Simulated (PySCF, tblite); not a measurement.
**C₄H₁₃NSeSi: geometry, infrared bands and NMR shifts**

Wanted: the infrared bands and NMR shifts of C₄H₁₃NSeSi (`CCC[Si@@H](N)C[SeH]`), by calculation.

Programs: tblite 0.8.0 and PySCF 2.14.0, with density-fitted response routines of our own. Each step states its level of theory. These are calculated values for one molecule in the gas phase, unless marked as measured. Atoms are numbered from 0 throughout.

## Step 1: The molecule as given

20 atoms, charge 0, multiplicity 1; geometry from: force field or distance geometry start.

Bonds of the start (Å): C0–C1 1.52, C1–C2 1.49, C2–Si3 1.79, Si3–N4 1.82, Si3–C5 1.80, C5–Se6 1.91, C0–H7 1.10, C0–H8 1.13, C0–H9 1.14, C1–H10 1.11, C1–H11 1.10, C2–H12 1.11, C2–H13 1.13, Si3–H14 1.49, N4–H15 1.04, N4–H16 1.06, C5–H17 1.12, C5–H18 1.12, Se6–H19 1.54.

## Step 2: Relaxing the molecule with GFN2-xTB

Job settings and geometry (Å):

```
{"job": {"kind": "relax", "xc": "GFN2-xTB", "basis": "xTB"}, "charge": 0, "multiplicity": 1}
C     -2.064000     1.063600     0.430200
C     -1.609900     0.280400    -0.796000
C     -0.777400    -0.920200    -0.479900
Si     0.775400    -0.762200     0.395900
N      1.668300    -2.318400     0.086100
C      1.921100     0.573100     0.039000
Se     1.334900     1.969800    -1.132600
H     -1.364800     1.858900     0.735900
H     -2.329700     0.349100     1.259200
H     -3.064900     1.515700     0.124200
H     -2.544700    -0.094100    -1.272600
H     -1.174800     0.947800    -1.556900
H     -0.648300    -1.481100    -1.430900
H     -1.449300    -1.604400     0.116500
H      0.508100    -0.803000     1.858100
H      2.541500    -2.124300    -0.445800
H      1.084700    -2.944600    -0.534200
H      2.267100     1.045200     0.999400
H      2.868200     0.166300    -0.406600
H      2.053400     3.292900    -0.811300
```

Started as:

```bash
> OMP_NUM_THREADS=1 python probes_run.py task.json out
```

One launch serves the whole session: the jobs run in the order shown.

The log of the run:

```text
step      E/eV     max force
  0    -625.05773    4.246
  1    -625.67362    1.004
  2    -625.78300    0.660
  3    -625.84354    0.689
  4    -625.89646    0.717
  5    -625.94298    0.617
  6    -625.97469    0.541
  7    -626.00129    0.352
  8    -626.02367    0.364
  9    -626.03872    0.312
 10    -626.04820    0.310
 11    -626.05466    0.218
 12    -626.05964    0.159
 13    -626.06491    0.200
 14    -626.07065    0.204
 15    -626.07736    0.216
 16    -626.08617    0.257
 17    -626.09773    0.328
 18    -626.11158    0.356
 19    -626.12734    0.394
 20    -626.14273    0.314
 21    -626.15171    0.412
 22    -626.13642    1.085
 23    -626.16251    0.190
 24    -626.16651    0.171
 25    -626.17942    0.163
 26    -626.18386    0.164
 27    -626.18789    0.153
 28    -626.19076    0.223
 29    -626.19411    0.172
 30    -626.19837    0.110
 31    -626.20013    0.103
 32    -626.20158    0.137
 33    -626.20322    0.138
 34    -626.20520    0.098
 35    -626.20707    0.083
 36    -626.20867    0.098
 37    -626.21025    0.122
 38    -626.21247    0.145
 39    -626.21524    0.134
 40    -626.21776    0.122
 41    -626.21991    0.119
 42    -626.22149    0.081
 43    -626.22263    0.081
 44    -626.22377    0.080
 45    -626.22475    0.079
 46    -626.22556    0.062
 47    -626.22616    0.055
 48    -626.22669    0.057
 49    -626.22721    0.041
 50    -626.22761    0.047
 51    -626.22792    0.044
 52    -626.22825    0.053
 53    -626.22872    0.058
 54    -626.22933    0.083
 55    -626.22998    0.083
 56    -626.23054    0.051
 57    -626.23099    0.046
 58    -626.23140    0.064
 59    -626.23180    0.064
 60    -626.23219    0.042
 61    -626.23254    0.039
 62    -626.23287    0.049
 63    -626.23328    0.069
 64    -626.23378    0.061
 65    -626.23432    0.056
 66    -626.23488    0.067
 67    -626.23559    0.087
 68    -626.23661    0.118
 69    -626.23790    0.107
 70    -626.23898    0.063
 71    -626.23955    0.060
 72    -626.23997    0.068
 73    -626.24045    0.063
 74    -626.24160    0.086
 75    -626.24252    0.079
 76    -626.24351    0.078
 77    -626.24435    0.076
 78    -626.24543    0.068
 79    -626.24673    0.087
 80    -626.24832    0.090
 81    -626.24997    0.101
 82    -626.25162    0.101
 83    -626.25331    0.111
 84    -626.25416    0.158
 85    -626.25641    0.128
 86    -626.25804    0.090
 87    -626.26057    0.073
 88    -626.26223    0.096
 89    -626.26454    0.178
 90    -626.26699    0.169
 91    -626.27036    0.136
 92    -626.27326    0.116
 93    -626.27609    0.112
 94    -626.27810    0.182
 95    -626.28098    0.135
 96    -626.28337    0.087
 97    -626.28637    0.075
 98    -626.28748    0.101
 99    -626.28863    0.078
100    -626.28933    0.093
101    -626.29005    0.057
102    -626.29089    0.049
103    -626.29189    0.059
104    -626.29273    0.065
105    -626.29332    0.068
106    -626.29385    0.060
107    -626.29466    0.051
108    -626.29527    0.055
109    -626.29591    0.048
110    -626.29626    0.053
111    -626.29656    0.035
112    -626.29682    0.028
113    -626.29701    0.033
114    -626.29716    0.030
115    -626.29731    0.026
116    -626.29749    0.024
117    -626.29768    0.025
118    -626.29786    0.030
119    -626.29805    0.033
120    -626.29834    0.038
121    -626.29875    0.039
122    -626.29926    0.058
123    -626.29976    0.060
124    -626.30029    0.048
125    -626.30089    0.055
126    -626.30153    0.063
127    -626.30205    0.062
128    -626.30244    0.053
129    -626.30281    0.046
130    -626.30326    0.047
131    -626.30382    0.064
132    -626.30449    0.070
133    -626.30496    0.051
134    -626.30542    0.054
135    -626.30589    0.060
136    -626.30640    0.049
137    -626.30684    0.039
138    -626.30725    0.043
139    -626.30762    0.066
140    -626.30809    0.048
141    -626.30852    0.035
142    -626.30896    0.037
143    -626.30934    0.052
144    -626.31003    0.057
145    -626.31078    0.070
146    -626.31142    0.055
147    -626.31213    0.076
148    -626.31276    0.057
149    -626.31366    0.075
150    -626.31421    0.081
151    -626.31545    0.082
152    -626.31667    0.099
153    -626.31779    0.073
154    -626.31833    0.057
155    -626.31857    0.055
156    -626.31873    0.044
157    -626.31897    0.032
158    -626.31921    0.042
159    -626.31943    0.039
160    -626.31965    0.042
161    -626.31997    0.039
162    -626.32037    0.037
163    -626.32088    0.040
164    -626.32141    0.037
165    -626.32185    0.032
166    -626.32214    0.035
167    -626.32237    0.033
168    -626.32260    0.028
169    -626.32283    0.026
170    -626.32299    0.025
171    -626.32307    0.019
172    -626.32311    0.013
173    -626.32314    0.009
```

Along the way: (not every step is listed)

```
step  energy from step 0 (eV)  largest force (eV/Å)
   0                   0.0000                4.2463
   1                  -0.6159                1.0040
   2                  -0.7253                0.6601
   3                  -0.7858                0.6889
   4                  -0.8387                0.7174
   5                  -0.8853                0.6169
   6                  -0.9170                0.5414
   7                  -0.9436                0.3523
   8                  -0.9659                0.3645
  24                  -1.1088                0.1713
  40                  -1.1600                0.1216
  56                  -1.1728                0.0511
  72                  -1.1822                0.0678
  88                  -1.2045                0.0963
 104                  -1.2350                0.0654
 120                  -1.2406                0.0378
 136                  -1.2487                0.0494
 152                  -1.2589                0.0987
 168                  -1.2649                0.0280
 169                  -1.2651                0.0259
 170                  -1.2653                0.0254
 171                  -1.2653                0.0190
 172                  -1.2654                0.0127
 173                  -1.2654                0.0090
```

Close pairs (by a distance rule), those that changed most:

```
   bond  before (Å)  after (Å)  change (Å)
 Si3–C5       1.795      1.911      +0.115
 C2–Si3       1.790      1.902      +0.113
 Si3–N4       1.821      1.728      -0.093
Se6–H19       1.540      1.452      -0.088
  C0–H9       1.140      1.088      -0.052
 N4–H16       1.057      1.006      -0.051
 C5–Se6       1.915      1.964      +0.049
  C0–H8       1.126      1.088      -0.038
```

The end geometry stands in the next job.

## Step 3: Infrared spectrum with GFN2-xTB

Job settings and geometry (Å):

```
{"job": {"kind": "ir", "xc": "GFN2-xTB", "basis": "xTB"}, "charge": 0, "multiplicity": 1}
C     -2.161253     0.926910     0.406026
C     -1.652782     0.263497    -0.865229
C     -0.844334    -0.999818    -0.584226
Si     0.783550    -0.736588     0.364541
N      1.701293    -2.173187     0.082937
C      1.873599     0.628699    -0.408902
Se     1.175165     2.412873     0.021654
H     -1.328695     1.295881     1.004650
H     -2.729031     0.219766     1.007675
H     -2.803616     1.771222     0.165381
H     -2.506351     0.010611    -1.501219
H     -1.034612     0.976707    -1.417117
H     -0.611658    -1.485651    -1.533928
H     -1.470222    -1.699021    -0.026880
H      0.555094    -0.394698     1.781560
H      2.654518    -2.215244     0.404765
H      1.256076    -3.062045     0.239688
H      2.883475     0.584620    -0.005756
H      1.921519     0.545128    -1.493323
H      2.333119     3.141017    -0.464725
```

The log of the run:

```text
mode    cm-1     km/mol
  1      53.7      1.60
  2      67.1      0.21
  3     104.2      0.76
  4     124.4      0.50
  5     154.1      0.51
  6     168.8      0.32
  7     181.7      7.57
  8     219.4      9.34
  9     235.9     17.60
 10     242.4      2.21
 11     287.4      1.22
 12     409.6      1.78
 13     544.5    122.60
 14     562.1     78.52
 15     625.7     38.12
 16     637.6      2.15
 17     683.2     92.60
 18     695.8     89.00
 19     730.0     72.81
 20     768.1     25.64
 21     779.8     43.05
 22     829.9    111.48
 23     860.0    128.71
 24     889.4    178.45
 25     946.8      5.08
 26    1026.0     19.17
 27    1028.9     16.34
 28    1065.4      7.80
 29    1123.9      8.73
 30    1128.1      5.96
 31    1206.1      4.53
 32    1246.8      4.17
 33    1306.2      9.02
 34    1347.4      4.69
 35    1414.5     13.48
 36    1416.5      9.50
 37    1475.3      0.14
 38    1495.9      2.59
 39    1498.4      1.09
 40    1504.0      1.60
 41    1526.4     53.08
 42    2006.2    507.00
 43    2152.7    288.92
 44    2943.9     52.92
 45    2960.1      9.13
 46    2969.3     73.56
 47    2976.7     27.70
 48    2978.8     35.77
 49    2983.2     32.25
 50    3004.6     85.82
 51    3025.1     51.02
 52    3034.4     29.43
 53    3479.1      1.67
 54    3514.2      1.62
```

The strongest bands and the atoms that carry them (share of the mass-weighted mode):

```
cm⁻¹  km/mol                                   atoms
 544   122.6    H16 37 %, H15 31 %, N4 15 %, C5 10 %
 683    92.6                                H14 60 %
 696    89.0   H19 26 %, H14 22 %, C2 12 %, Si3 11 %
 830   111.5  H10 13 %, H15 13 %, H16 12 %, H11 12 %
 860   128.7             Si3 16 %, H16 11 %, H8 10 %
 889   178.4                       N4 48 %, Si3 38 %
2006   507.0                                H19 99 %
2153   288.9                                H14 97 %
```

## Step 4: Nuclear shieldings: PBE0/pcSseg-1

The job, as its differences from that of step 3:

```diff
@@ -1,2 +1,2 @@
-{"job": {"kind": "ir", "xc": "GFN2-xTB", "basis": "xTB"}, "charge": 0, "multiplicity": 1}
+{"job": {"kind": "nmr", "xc": "PBE0", "basis": "pcSseg-1"}, "charge": 0, "multiplicity": 1}
 C     -2.161253     0.926910     0.406026
```

Level: GIAO PBE0/pcSseg-1 NMR shielding, non-relativistic, gas phase.

The log of the run:

```text
coarse grid: 71720 points
cycle   1  E = -2905.0383662148  dE = -5.602e-01  |g| = 8.526e-01  |ddm| = 3.963e+00
cycle   2  E = -2905.0050709967  dE =  3.330e-02  |g| = 7.757e-01  |ddm| = 1.103e+00
cycle   3  E = -2905.1160625625  dE = -1.110e-01  |g| = 1.712e-01  |ddm| = 7.925e-01
cycle   4  E = -2905.1226312268  dE = -6.569e-03  |g| = 3.615e-02  |ddm| = 1.850e-01
cycle   5  E = -2905.1228854137  dE = -2.542e-04  |g| = 1.149e-02  |ddm| = 3.979e-02
cycle   6  E = -2905.1229177746  dE = -3.236e-05  |g| = 1.639e-03  |ddm| = 1.066e-02
cycle   7  E = -2905.1229181897  dE = -4.151e-07  |g| = 6.727e-04  |ddm| = 1.854e-03
final grid: 150664 points
cycle   8  E = -2905.1228611522  dE = -5.280e-08  |g| = 8.776e-04  |ddm| = 2.793e-03
cycle   9  E = -2905.1228609726  dE =  1.796e-07  |g| = 1.230e-03  |ddm| = 1.831e-03
cycle  10  E = -2905.1228613371  dE = -3.645e-07  |g| = 8.356e-05  |ddm| = 1.074e-03
cycle  11  E = -2905.1228613388  dE = -1.723e-09  |g| = 1.147e-05  |ddm| = 7.862e-05
cycle  12  E = -2905.1228613388  dE = -3.865e-11  |g| = 3.143e-06  |ddm| = 1.644e-05
converged SCF energy = -2905.1228613388

GIAO shielding tensors (ppm)
atom      isotropic    diamagn.    paramagn.     s11        s22        s33       span
  0 C      166.452     248.304     -81.851    156.352    161.664    181.341     24.989
  1 C      165.661     246.879     -81.217    160.035    166.035    170.914     10.878
  2 C      165.775     254.381     -88.605    151.085    161.526    184.714     33.629
  3 Si     360.953     879.269    -518.316    328.040    360.012    394.808     66.768
  4 N      252.331     315.755     -63.424    216.909    260.588    279.498     62.589
  5 C      179.367     254.115     -74.748    166.247    180.637    191.218     24.971
  6 Se    1930.025    2998.922   -1068.896   1641.341   1723.338   2425.396    784.056
  7 H       30.569      31.154      -0.585     25.606     30.705     35.394      9.788
  8 H       30.922      30.158       0.764     27.073     28.642     37.053      9.980
  9 H       30.469      28.610       1.859     26.742     26.867     37.798     11.056
 10 H       29.971      29.851       0.120     24.282     28.175     37.456     13.174
 11 H       29.546      31.650      -2.104     25.777     28.991     33.871      8.094
 12 H       30.646      32.285      -1.639     25.996     29.183     36.760     10.764
 13 H       30.908      32.452      -1.545     26.450     29.959     36.314      9.864
 14 H       26.344      30.018      -3.674     23.168     25.768     30.096      6.928
 15 H       31.699      29.911       1.788     23.542     28.492     43.063     19.520
 16 H       31.764      30.494       1.270     23.590     28.278     43.423     19.833
 17 H       29.874      31.140      -1.267     21.858     29.565     38.198     16.340
 18 H       29.602      31.957      -2.355     23.280     28.557     36.970     13.690
 19 H       29.740      30.035      -0.295     19.405     25.716     44.100     24.695
```

Run time: 55 s. Hardware: 1 thread of Arm Neoverse V2, shared host; peak memory 0.94 GiB.

Shifts follow as δ = σ(reference) − σ, with reference shieldings (ppm) from runs at the same level and on the same kind of geometry: ¹H TMS 31.72, ¹³C TMS 186.9, ²⁹Si TMS 349.2, ¹⁵N NH3 267.7, ⁷⁷Se Me2Se 1758. The references are single molecules in the gas phase, so shifts against H2O, NH3, PH3, H3PO4 or CFCl3 are not on the usual liquid scales and can be off by tens of ppm. Atoms listed in one row are averaged.

```
     atoms                                 environment  σ (ppm)  δ (ppm)
        C1                                     sp3 CH2    165.7     21.3
        C2                        sp3 CH2 bonded to Si    165.8     21.1
        C0                               methyl carbon    166.5     20.5
        C5                 sp3 CH2 bonded to Se and Si    179.4      7.6
       H14      hydrogen on a silicon bonded to 2 C, N    26.34     5.37
       H11                      hydrogen on an sp3 CH2    29.55     2.17
       H18  hydrogen on an sp3 CH2 bonded to Se and Si    29.60     2.11
       H19          hydrogen on a selenium bonded to C    29.74     1.98
       H17  hydrogen on an sp3 CH2 bonded to Se and Si    29.87     1.84
       H10                      hydrogen on an sp3 CH2    29.97     1.75
       H12         hydrogen on an sp3 CH2 bonded to Si    30.65     1.07
H7, H8, H9                 hydrogen on a methyl carbon    30.65     1.06
       H13         hydrogen on an sp3 CH2 bonded to Si    30.91     0.81
  H15, H16         hydrogen on a nitrogen bonded to Si    31.73    -0.01
       Si3                 silicon bonded to 2 C, N, H    361.0    -11.8
        N4                  nitrogen bonded to Si, 2 H    252.3     15.4
       Se6                     selenium bonded to C, H     1930     -172
```

The run also stored atomic charges by several schemes (e):

```
atoms  Mulliken    IAO  Hirshfeld  ESP fit
   C0     -0.29  -0.41      -0.12    -0.42
   C1     -0.28  -0.24      -0.07     0.32
   C2     -0.54  -0.55      -0.16    -0.29
  Si3      0.93   1.03       0.39     0.85
   N4     -0.63  -0.84      -0.32    -1.06
   C5     -0.60  -0.66      -0.18    -0.79
  Se6     -0.20  -0.01       0.00    -0.24
```

Mayer bond orders: C0–C1 1.05, C1–C2 1.05, C2–Si3 0.91, Si3–N4 1.03, Si3–C5 0.82, C5–Se6 1.03.

Orbitals, density, ELF and potential are computed afterwards from the orbital file.

Frontier orbitals at PBE0/pcSseg-1, with the share of their density that lies nearest to each atom:

```
orbital  energy (eV)                     lies on
   HOMO        -6.32          Se6 76 %; H19 10 %
   LUMO         0.24  H19 27 %; Se6 27 %; H7 9 %
```

ELF in a plane through or near 8 of the atoms.

Values, 10 rows by 14 columns:
```
0.00 0.00 0.00 0.00 0.00 0.00 0.00 0.00 0.00 0.00 0.00 0.00 0.00 0.00
0.00 0.00 0.00 0.00 0.02 0.30 0.05 0.01 0.00 0.00 0.00 0.00 0.00 0.00
0.00 0.00 0.00 0.00 0.61 0.97 0.62 0.55 0.42 0.03 0.00 0.00 0.00 0.00
0.00 0.00 0.00 0.31 0.15 0.50 0.76 0.27 0.74 0.01 0.02 0.05 0.00 0.00
0.00 0.00 0.06 0.97 0.91 0.70 0.44 0.03 0.06 0.45 0.96 1.00 0.48 0.00
0.00 0.00 0.04 0.12 0.19 0.27 0.37 0.78 0.20 0.72 0.52 0.12 0.01 0.00
0.00 0.00 0.86 0.97 0.12 0.69 0.34 0.61 0.96 0.10 0.02 0.01 0.00 0.00
0.00 0.00 0.00 0.11 0.98 0.87 0.00 0.36 0.96 0.30 0.00 0.00 0.00 0.00
0.00 0.00 0.00 0.00 0.00 0.00 0.00 0.00 0.00 0.00 0.00 0.00 0.00 0.00
0.00 0.00 0.00 0.00 0.00 0.00 0.00 0.00 0.00 0.00 0.00 0.00 0.00 0.00
```
The map spans 11.6 Å across and 12.6 Å up, centred on the molecule. Atoms in the plane (x, y in Å): Si3 (-1.0, -0.5), N4 (-2.3, -1.6), Se6 (-0.4, 2.6), H9 (3.2, 0.9), H13 (0.9, -2.1), H15 (-3.2, -1.4), H16 (-2.1, -2.6), H17 (-2.6, 1.4).

log10 of the density (e/Å³) in the same plane.

Values, 10 rows by 14 columns:
```
-4.0 -4.0 -4.0 -4.0 -4.0 -4.0 -4.0 -4.0 -4.0 -4.0 -4.0 -4.0 -4.0 -4.0
-4.0 -4.0 -4.0 -3.8 -2.7 -2.1 -2.2 -2.6 -3.1 -4.0 -4.0 -4.0 -4.0 -4.0
-4.0 -4.0 -4.0 -3.0 -1.4 -0.2 -0.3 -0.7 -1.5 -2.6 -4.0 -4.0 -4.0 -4.0
-4.0 -4.0 -3.0 -1.7 -1.1 -0.3  1.7  0.3 -0.9 -2.0 -2.3 -2.5 -3.4 -4.0
-4.0 -4.0 -2.5 -0.9 -0.1  0.1 -0.6 -1.3 -1.2 -0.4  0.0 -0.4 -2.0 -3.7
-4.0 -3.8 -2.3 -1.3 -0.8  0.3  0.6 -0.4 -0.6 -0.1 -0.3 -1.3 -2.6 -4.0
-4.0 -3.3 -1.4  0.1  0.9 -0.1 -0.7 -0.4 -0.1 -1.2 -1.9 -2.5 -3.6 -4.0
-4.0 -4.0 -2.9 -1.6 -0.5 -1.0 -2.2 -1.7 -1.3 -2.1 -3.3 -4.0 -4.0 -4.0
-4.0 -4.0 -4.0 -3.7 -3.2 -3.4 -4.0 -3.8 -3.7 -4.0 -4.0 -4.0 -4.0 -4.0
-4.0 -4.0 -4.0 -4.0 -4.0 -4.0 -4.0 -4.0 -4.0 -4.0 -4.0 -4.0 -4.0 -4.0
```
The map spans 11.6 Å across and 12.6 Å up, centred on the molecule. Atoms in the plane (x, y in Å): Si3 (-1.0, -0.5), N4 (-2.3, -1.6), Se6 (-0.4, 2.6), H9 (3.2, 0.9), H13 (0.9, -2.1), H15 (-3.2, -1.4), H16 (-2.1, -2.6), H17 (-2.6, 1.4).

On the surface of density 0.002 e/bohr³ the electrostatic potential runs from -1.15 V near N4 to 1.50 V near H15.

## Step 5: Outcome

```
                                                              quantity                                                            value
                             strongest single infrared mode (GFN2-xTB)                                            2006 cm⁻¹, 507 km/mol
                                          zero-point energy (GFN2-xTB)                                                   101.0 kcal/mol
                                ¹³C shifts against TMS (PBE0/pcSseg-1)                                        21.3, 21.1, 20.5, 7.6 ppm
¹H shifts against TMS (PBE0/pcSseg-1, means over atoms taken as alike)  5.37, 2.17, 2.11, 1.98, 1.84, 1.75, 1.07, 1.06, 0.81, -0.01 ppm
                               ²⁹Si shifts against TMS (PBE0/pcSseg-1)                                                        -11.8 ppm
                                ¹⁵N shifts against NH3 (PBE0/pcSseg-1)                                                         15.4 ppm
                             ⁷⁷Se shifts against Me2Se (PBE0/pcSseg-1)                                                         -172 ppm
                                 surface potential, least and greatest                                               -1.15 V and 1.50 V
```

What this shows: The optimisation took 173 steps and gained 1.265 eV; among the close pairs (by a distance rule), Si3–C5 changed most, from 1.795 to 1.911 Å. All 54 modes are real, so the xTB geometry is a minimum. The strongest single mode, at 2006 cm⁻¹, moves mainly H19. GFN2-xTB is a fitted tight-binding method: band positions and strengths are rough. Its intensities can rank the bands wrongly. At PBE0/pcSseg-1: The largest span, 784 ppm, is at Se6, where the paramagnetic term is -1069 ppm. Spin-orbit coupling is left out, which matters for shieldings and couplings at and beside the heavy atoms.
